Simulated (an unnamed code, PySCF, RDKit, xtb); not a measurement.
# SnH2SO: a search for the lowest isomer, part 2 of 2

Only the formula SnH2SO is given. Aim: find the structure of lowest free energy at 298.15 K, then its properties.

xtb, the unnamed code and PySCF; isolated molecules. The steps go on from the part before.

### Step 12. Density, orbitals and dipole (PBE0/def2-TZVPD)

File input.yaml:

```yaml
crystal:
  periodic: [false, false, false]
  atoms:
    - {symbol: O, position_ang: [0.631475, -0.307352, 1.323068]}
    - {symbol: S, position_ang: [0.126939, 1.179151, -1.736774]}
    - {symbol: Sn, position_ang: [0.605854, 1.596699, 0.682614]}
    - {symbol: H, position_ang: [0.081947, -0.168978, -1.616816]}
    - {symbol: H, position_ang: [0.473245, -1.005940, 0.672517]}
basis:
  gaussian:
    orbitals: def2-TZVPD
hamiltonian:
  xc: pbe0
output: {forces: true, orbitals: {seedname: orbitals}}
```

The run is started by

```sh
$ dft run input.yaml --threads 1 --pin off --max-ram 2610MiB --events-out events.jsonl --progress --plain --runs-dir runs
```

The log of the run, cut to the lines that bear on the results:

```text
Warning: RAYON_NUM_THREADS=1 ignored (pool sized by the plan → 1); use --threads N
Functional definition: PBE0
  name "PBE0"
[...]
1089 factors; their error is unknown
[...]
mean field -18743.74470616 eV, -688.8199129850 hartree, gradient 2.6e-5 eV, S^2 0.000000; 0 other end points of the search recorded, 0 dependent functions left out
[...]
reference -18743.74475084 eV, -688.8199146268 hartree; 24, 24 occupied and 136, 136 virtual orbitals, 1089 factors
Total energy: -18743.74475084 eV, -688.8199146268 hartree
Atom 0 at     0.631475    -0.307352     1.323068 Å, force    -0.052048     0.269486    -0.346390 eV/Å
Atom 1 at     0.126939     1.179151    -1.736774 Å, force     0.073935    -0.175451     0.437179 eV/Å
Atom 2 at     0.605854     1.596699     0.682614 Å, force    -0.085375    -0.648100    -0.279146 eV/Å
Atom 3 at     0.081947    -0.168978    -1.616816 Å, force     0.009769     0.271620    -0.020459 eV/Å
Atom 4 at     0.473245    -1.005940     0.672517 Å, force     0.053718     0.282444     0.208816 eV/Å
Dipole moment:     0.027701     0.124734     0.113284 e Å
```

Wall time 7.2 s (1 thread of Arm Neoverse V1, shared host).

### Step 13. Frequencies after a tight-binding relaxation (GFN2-xTB)

File start.xyz:

```xyz
5
c578
O      0.631475    -0.307352     1.323068
S      0.126939     1.179151    -1.736774
Sn     0.605854     1.596699     0.682614
H      0.081947    -0.168978    -1.616816
H      0.473245    -1.005940     0.672517
```

The run is started by

```sh
$ xtb start.xyz --gfn 2 --ohess tight
```

The log of the run, cut to the lines that bear on the results:

```text
* xtb version 6.7.1
[...]
          :  # basis functions                  26          :
[...]
          :  # electrons                        18          :
[...]
          :  Hamiltonian                  GFN2-xTB          :
[...]
          :  net charge                          0          :
          :  unpaired electrons                  0          :
[...]
   *** convergence criteria satisfied after 16 iterations ***
[...]
   *** GEOMETRY OPTIMIZATION CONVERGED AFTER 12 ITERATIONS ***
[...]
   *** convergence criteria satisfied after 3 iterations ***
[...]
         ::                     SUMMARY                     ::
         :::::::::::::::::::::::::::::::::::::::::::::::::::::
         :: total energy             -10.520878832252 Eh    ::
         :: gradient norm              0.000034802429 Eh/a0 ::
         :: HOMO-LUMO gap              3.492000658734 eV    ::
         ::.................................................::
         :: SCC energy               -10.551562571281 Eh    ::
         :: -> isotropic ES            0.026569652077 Eh    ::
         :: -> anisotropic ES          0.001492726771 Eh    ::
         :: -> anisotropic XC         -0.000105782505 Eh    ::
         :: -> dispersion             -0.002835427303 Eh    ::
         :: repulsion energy           0.030683739029 Eh    ::
         :: add. restraining           0.000000000000 Eh    ::
         :: total charge              -0.000000000000 e     ::
         :::::::::::::::::::::::::::::::::::::::::::::::::::::
[...]
         9        2.0000           -0.3795663             -10.3285 (HOMO)
        10                         -0.2512376              -6.8365 (LUMO)
[...]
     #   Z          covCN         q      C6AA      α(0)
     1   8          1.572    -0.562    24.331     6.656
     2  16          1.795    -0.398   158.606    21.197
     3  50          1.639     0.470   440.710    45.155
     4   1          0.923     0.195     1.124     1.658
     5   1          0.806     0.295     0.736     1.348
[...]
          | TOTAL ENERGY              -10.520878832252 Eh   |
          | TOTAL ENTHALPY            -10.494966137181 Eh   |
          | TOTAL FREE ENERGY         -10.531708120083 Eh   |
          | GRADIENT NORM               0.000034802917 Eh/α |
[...]
```

### Step 14. Electronic excitations (TD-CAM-B3LYP/def2-SVPD)

An in-house driver calls PySCF's response routines at TD-CAM-B3LYP/def2-SVPD; it has no typed input.

The log of the run:

```text
coarse grid: 24472 points
cycle   1  E = -686.4230988415  dE = -2.079e+01  |g| = 2.808e+00  |ddm| = 8.920e+00
cycle   2  E = -659.5654897019  dE =  2.686e+01  |g| = 1.158e+01  |ddm| = 1.233e+01
cycle   3  E = -688.2224627970  dE = -2.866e+01  |g| = 1.339e+00  |ddm| = 9.195e+00
cycle   4  E = -688.7410379606  dE = -5.186e-01  |g| = 3.798e-01  |ddm| = 2.106e+00
cycle   5  E = -688.7569217432  dE = -1.588e-02  |g| = 2.866e-01  |ddm| = 6.125e-01
cycle   6  E = -688.7734778066  dE = -1.656e-02  |g| = 5.070e-02  |ddm| = 2.763e-01
cycle   7  E = -688.7740816890  dE = -6.039e-04  |g| = 1.703e-02  |ddm| = 8.892e-02
cycle   8  E = -688.7741895747  dE = -1.079e-04  |g| = 2.312e-03  |ddm| = 2.570e-02
cycle   9  E = -688.7741958833  dE = -6.309e-06  |g| = 1.075e-03  |ddm| = 8.349e-03
final grid: 47744 points
cycle  10  E = -688.7742356279  dE = -7.330e-07  |g| = 7.279e-04  |ddm| = 3.147e-03
cycle  11  E = -688.7742357451  dE = -1.173e-07  |g| = 8.067e-04  |ddm| = 1.737e-03
cycle  12  E = -688.7742359038  dE = -1.587e-07  |g| = 1.875e-04  |ddm| = 8.835e-04
cycle  13  E = -688.7742359186  dE = -1.473e-08  |g| = 7.981e-05  |ddm| = 2.642e-04
cycle  14  E = -688.7742359252  dE = -6.642e-09  |g| = 2.851e-05  |ddm| = 2.981e-04
cycle  15  E = -688.7742359256  dE = -3.593e-10  |g| = 2.614e-06  |ddm| = 6.587e-05
converged SCF energy = -688.7742359256

Static polarisability (au): isotropic 70.412, principal 54.497 65.784 90.954

Singlet excitations
state   eV       nm        f      main configurations
  1   3.9357    315.0   0.02807   H->L 0.99
  2   4.3758    283.3   0.02438   H-1->L 0.93
  3   5.2015    238.4   0.01697   H-2->L 0.97
  4   5.7964    213.9   0.01610   H-1->L+1 0.73, H-1->L+3 0.20
  5   5.8296    212.7   0.02032   H->L+1 0.41, H-3->L 0.33, H->L+2 0.16
  6   5.8523    211.9   0.00806   H-1->L+2 0.55, H-1->L+3 0.23, H-1->L+4 0.11
  7   5.9555    208.2   0.07553   H-3->L 0.54, H->L+1 0.35
  8   6.1657    201.1   0.01607   H-1->L+2 0.38, H-1->L+3 0.33, H-1->L+1 0.17

Triplet excitations (Tamm-Dancoff, eV): 2.9971 3.6704 4.8109
```

The roots found:

```
excited state  energy (eV)  strength
            1        3.936    0.0281
            2        4.376    0.0244
            3        5.202    0.0170
            4        5.796    0.0161
            5        5.830    0.0203
            6        5.852    0.0081
            7        5.955    0.0755
            8        6.166    0.0161
```

### Step 15. The cation at the same geometry (PBE0/def2-TZVPD)

input.yaml: that of step 12 with these lines changed.

```diff
@@ -9,6 +9,5 @@
 basis:
-  gaussian:
-    orbitals: def2-TZVPD
-hamiltonian:
-  xc: pbe0
-output: {forces: true, orbitals: {seedname: orbitals}}
+  gaussian: {orbitals: def2-TZVPD}
+total_charge: 1
+magnetization: {spin_polarized: true, initial_magnetization: 1}
+hamiltonian: {xc: pbe0}
```

The run is started by

```sh
$ dft run input.yaml --threads 1 --pin off --max-ram 2610MiB --events-out events.jsonl --progress --plain --runs-dir runs
```

The log of the run:

```text
Warning: RAYON_NUM_THREADS=1 ignored (pool sized by the plan → 1); use --threads N
[... 2 set-up lines as earlier in the session ...]
  parameter a = 0.25
  parameter kappa = 0.804
  parameter beta = 0.06672455060314922
  exchange = (1 - a)*pbe_x(kappa = kappa, mu = beta*pi^2/3) + a*exact_x
  correlation = pbe_c(beta = beta)
1089 factors; their error is unknown
mean field evaluation 1: about -18716.7622 eV, gradient 6.9e1 eV
mean field evaluation 2: about -18537.0599 eV, gradient 1.5e2 eV
mean field evaluation 4: about -18730.4090 eV, gradient 2.5e1 eV
mean field evaluation 8: about -18734.1490 eV, gradient 2.3e-1 eV
mean field evaluation 16: about -18734.2570 eV, gradient 4.1e-3 eV
mean field evaluation 32: about -18734.2672 eV, gradient 8.8e-2 eV
mean field -18734.27135655 eV, -688.4717738080 hartree, gradient 3.2e-6 eV, S^2 0.765782; 5 other end points of the search recorded, 0 dependent functions left out
reference -18734.27139648 eV, -688.4717752754 hartree; 24, 23 occupied and 136, 137 virtual orbitals, 1089 factors
Total energy: -18734.27139648 eV, -688.4717752754 hartree
```

Run time: 55 s. Hardware: 1 thread of Arm Neoverse V1, shared host; peak memory 0.57 GiB.

Difference from the parent: 9.47 eV.

### Step 16. The anion at the same geometry (PBE0/def2-TZVPD)

input.yaml: that of step 15 with these lines changed.

```diff
@@ -9,5 +9,11 @@
 basis:
-  gaussian: {orbitals: def2-TZVPD}
-total_charge: 1
-magnetization: {spin_polarized: true, initial_magnetization: 1}
-hamiltonian: {xc: pbe0}
+  gaussian:
+    orbitals: def2-TZVPD
+scf:
+  lower_state_search: "off"
+hamiltonian:
+  xc: pbe0
+magnetization:
+  spin_polarized: true
+  initial_magnetization: 1
+total_charge: -1
```

The run is started by

```sh
$ dft run input.yaml --threads 1 --pin off --max-ram 2610MiB --events-out events.jsonl --progress --plain --runs-dir runs
```

The log of the run, cut to the lines that bear on the results:

```text
Warning: RAYON_NUM_THREADS=1 ignored (pool sized by the plan → 1); use --threads N
[... 2 set-up lines as earlier in the session ...]
[...]
1089 factors; their error is unknown
[...]
mean field -18744.47725759 eV, -688.8468337535 hartree, gradient 3.2e-6 eV, S^2 0.754939; 0 other end points of the search recorded, 0 dependent functions left out
reference -18744.47729395 eV, -688.8468350897 hartree; 25, 24 occupied and 135, 136 virtual orbitals, 1089 factors
Total energy: -18744.47729395 eV, -688.8468350897 hartree
Checks for a lower state left out: stability, starts, cluster_reference, orbital_swaps, neighbouring_geometries, increment
```

Run time: 9.3 s. Hardware: 1 thread of Arm Neoverse V1, shared host.

Parent less the species with the added electron: 0.73 eV.

### Step 17. The triplet at the same geometry (PBE0/def2-TZVPD)

File input.yaml:

```yaml
crystal:
  periodic: [false, false, false]
  atoms:
    - symbol: O
      position_ang: [0.631475, -0.307352, 1.323068]
    - symbol: S
      position_ang: [0.126939, 1.179151, -1.736774]
    - symbol: Sn
      position_ang: [0.605854, 1.596699, 0.682614]
    - symbol: H
      position_ang: [0.081947, -0.168978, -1.616816]
    - symbol: H
      position_ang: [0.473245, -1.005940, 0.672517]
basis:
  gaussian: {orbitals: def2-TZVPD}
magnetization: {spin_polarized: true, initial_magnetization: 2}
hamiltonian: {xc: {name: PBE0}}
```

The run is started by

```sh
$ dft run input.yaml --threads 1 --pin off --max-ram 2610MiB --events-out events.jsonl --progress --plain --runs-dir runs
```

The log of the run, cut to the lines that bear on the results:

```text
Warning: RAYON_NUM_THREADS=1 ignored (pool sized by the plan → 1); use --threads N
[... 7 set-up lines as earlier in the session ...]
1089 factors; their error is unknown
mean field evaluation 1: about -18734.0952 eV, gradient 4.3e1 eV
mean field evaluation 2: about -18639.0719 eV, gradient 1.2e2 eV
mean field evaluation 4: about -18739.9592 eV, gradient 1.2e1 eV
mean field evaluation 8: about -18740.6537 eV, gradient 1.3e-1 eV
mean field evaluation 16: about -18740.7599 eV, gradient 1.0e-3 eV
mean field -18740.75987371 eV, -688.7102224154 hartree, gradient 2.6e-5 eV, S^2 2.007041; 2 other end points of the search recorded, 0 dependent functions left out
reference -18740.75991590 eV, -688.7102239658 hartree; 25, 23 occupied and 135, 137 virtual orbitals, 1089 factors
Total energy: -18740.75991590 eV, -688.7102239658 hartree
```

It took 18 s on 1 thread of Arm Neoverse V1, shared host.

It lies 2.98 eV above the singlet.

### Step 18. Stability of the closed-shell solution (PBE0/def2-SVP)

File input.py:

```python
# [OH][Sn]#[SH]
from pyscf import gto, dft

molecule = gto.M(
    atom='''
O    0.631475  -0.307352   1.323068
S    0.126939   1.179151  -1.736774
Sn   0.605854   1.596699   0.682614
H    0.081947  -0.168978  -1.616816
H    0.473245  -1.005940   0.672517
''',
    spin=0,
    max_memory=1860,
    charge=0,
    basis='def2-svp',
    ecp={'Sn': 'def2-svp'},
    verbose=3,
)

mf = dft.RKS(molecule, xc='pbe0')
mf = mf.density_fit(auxbasis='def2-universal-jkfit')
mf.grids.level = 3
mf.max_cycle = 100
mf.kernel()
if not mf.converged:
    mf = mf.newton().run(mf.mo_coeff, mf.mo_occ)

e_tot = mf.e_tot
print('Final energy', e_tot)
mo_i, mo_e, stable_i, stable_e = mf.stability(internal=True, external=True, return_status=True)
print('stable: internal', stable_i, 'external', stable_e)
```

The run is started by

```sh
$ OMP_NUM_THREADS=1 python input.py
```

The log of the run:

```text
converged SCF energy = -688.570838964634
Final energy -688.570838964634
<class 'pyscf.df.df_jk.DFRKS'> wavefunction is stable in the internal stability analysis
<class 'pyscf.df.df_jk.DFRKS'> wavefunction is stable in the real -> complex stability analysis
<class 'pyscf.df.df_jk.DFRKS'> wavefunction is stable in the RHF/RKS -> UHF/UKS stability analysis
stable: internal True external True
```

### Step 19. What came out

This closing draws on all 2 parts.

```
                                                        quantity                                                                    value
                                          lowest structure found                                              [OH][Sn][SH] ‡, singlet, Cs
                                                   next finalist                       [OH][S][SnH] ‡, singlet, 48.6 kcal/mol higher in G
                       share at equilibrium, among the finalists                                                                  100.0 %
                                                          funnel  32 starts, 19 minima at GFN2-xTB, 8 screening runs, 3 relaxed, 2 ranked
harmonic wavenumbers, lowest and highest (B3LYP-D3(BJ)/def2-SVP)                                                        162 and 3822 cm⁻¹
                             rotational constants, same geometry                                            0.2816, 0.09528, 0.07119 cm⁻¹
                                 dipole moment (PBE0/def2-TZVPD)                                                                   0.82 D
                                   HOMO energy (PBE0/def2-TZVPD)                                                                 -7.46 eV
                                   LUMO energy (PBE0/def2-TZVPD)                                                                 -2.43 eV
                                 HOMO–LUMO gap (PBE0/def2-TZVPD)                                                                  5.03 eV
                      lowest excitation (TD-CAM-B3LYP/def2-SVPD)                                                      3.94 eV (f = 0.028)
                    strongest of the states computed, same level                                                      5.96 eV (f = 0.076)
             lowest triplet excitation, same level, Tamm-Dancoff                                                                  3.00 eV
                                      vertical ionisation energy                                                                  9.47 eV
                                      vertical electron affinity                                                                  0.73 eV
                                   vertical triplet less singlet                                                                 +2.98 eV
```

The search ends on `[OH][Sn][SH]` ‡. Among the finalists first place is clear (48.6 kcal/mol); structures outside the list aren't covered. GFN2-xTB, HF/STO-3G, r2SCAN-D4/def2-SVP, B3LYP-D3(BJ)/def2-SVP, HF/def2-TZVPP and MP2/def2-TZVPP already put its bonding pattern lowest among the structures in one piece. Spin-orbit coupling, which matters for elements this heavy, is left out. A candidate that fell apart on refinement lay below the next finalist; fragments are not ranked, and their entropy would favour them further. A loose complex, c486a, lay +4.1 kcal/mol from the best structure in one piece at the screening level; it was neither relaxed nor ranked, and may be the true minimum. Lowest found is not proven lowest: the search is finite, and each finalist counts with one conformer. The lowest isomer need not be the one that is made and kept in a bottle, which depends on barriers.

‡ marks the bonded skeleton alone, with all bonds drawn single: no Lewis structure was assigned that passes a check against the bond lengths.
